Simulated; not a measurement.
# ZrP2: the cost of one run

Computed with an electronic-structure code (DFT PBEsol, scalar-relativistic, plane waves, PAW, unless a step's input says otherwise).

1 further run of the same task is left out (set aside as unsound or not needed).

### 1 The system as given

The structure is orthorhombic, space group Cmcm (No. 63). Conventional cell: a = 3.674 Å, b = 14.566 Å, c = 3.657 Å, α = 90.00°, β = 90.00°, γ = 90.00°. Zr (site symmetry m2m) has 10 Si at 2.70 to 2.95 Å as nearest neighbours. Si (site symmetry m2m) is surrounded by 2 Si at 2.41 Å and 6 Zr at 2.70 to 2.95 Å. Si (site symmetry m2m) is surrounded by 4 Si at 2.59 Å and 4 Zr at 2.80 Å.

As a file:

```
Zr Si
1.0
     1.83713   -7.28295    0.00000
     1.83713    7.28295    0.00000
     0.00000    0.00000    3.65677
Zr Si
2 4
Direct
  0.89528 0.10472 0.75000
  0.10472 0.89528 0.25000
  0.55396 0.44604 0.75000
  0.44604 0.55396 0.25000
  0.25023 0.74977 0.75000
  0.74977 0.25023 0.25000
```

It is the result of an earlier relaxation at this level (volume 16.31 Å³/atom; gap on the mesh: none (metal)).

### 2 The substitution Si → P

ZrP2 starts from the relaxed positions of ZrSi2, with all lengths scaled by 0.986, a guess from tabulated radii.

### 3 Probe: one point at the start (ZrP2)

input.yaml

```yaml
crystal:
  lattice:
    - [1.8121765386, -7.1840246976, 0.0]
    - [1.8121765386, 7.1840246976, 0.0]
    - [0.0, 0.0, 3.6070976994]
  atoms:
    - { symbol: Zr, position: [0.8952826021, 0.1047173979, 0.75] }
    - { symbol: Zr, position: [0.1047173979, 0.8952826021, 0.25] }
    - { symbol: P, position: [0.5539585034, 0.4460414966, 0.75] }
    - { symbol: P, position: [0.4460414966, 0.5539585034, 0.25] }
    - { symbol: P, position: [0.2502317899, 0.7497682101, 0.75] }
    - { symbol: P, position: [0.7497682101, 0.2502317899, 0.25] }
basis:
  ecutwfc: 420
kpoints:
  mp_grid: { grid: [6, 6, 6] }
hamiltonian:
  xc: pbesol
scf:
  occupations: { method: gaussian, width: 0.1 }
output:
  forces: true
  stress: true
  eigenvalues: true
```

Command:

```console
$ dft run input.yaml --threads 1 --pin off --max-ram 2560MiB --backend cpu --events-out ev --progress --plain --runs-dir out
```

Q: Estimate wall time and peak memory on 1 thread of Intel Xeon 6975P-C (Granite Rapids), shared host.

About 4.3 s, with a peak of 0.46 GiB.
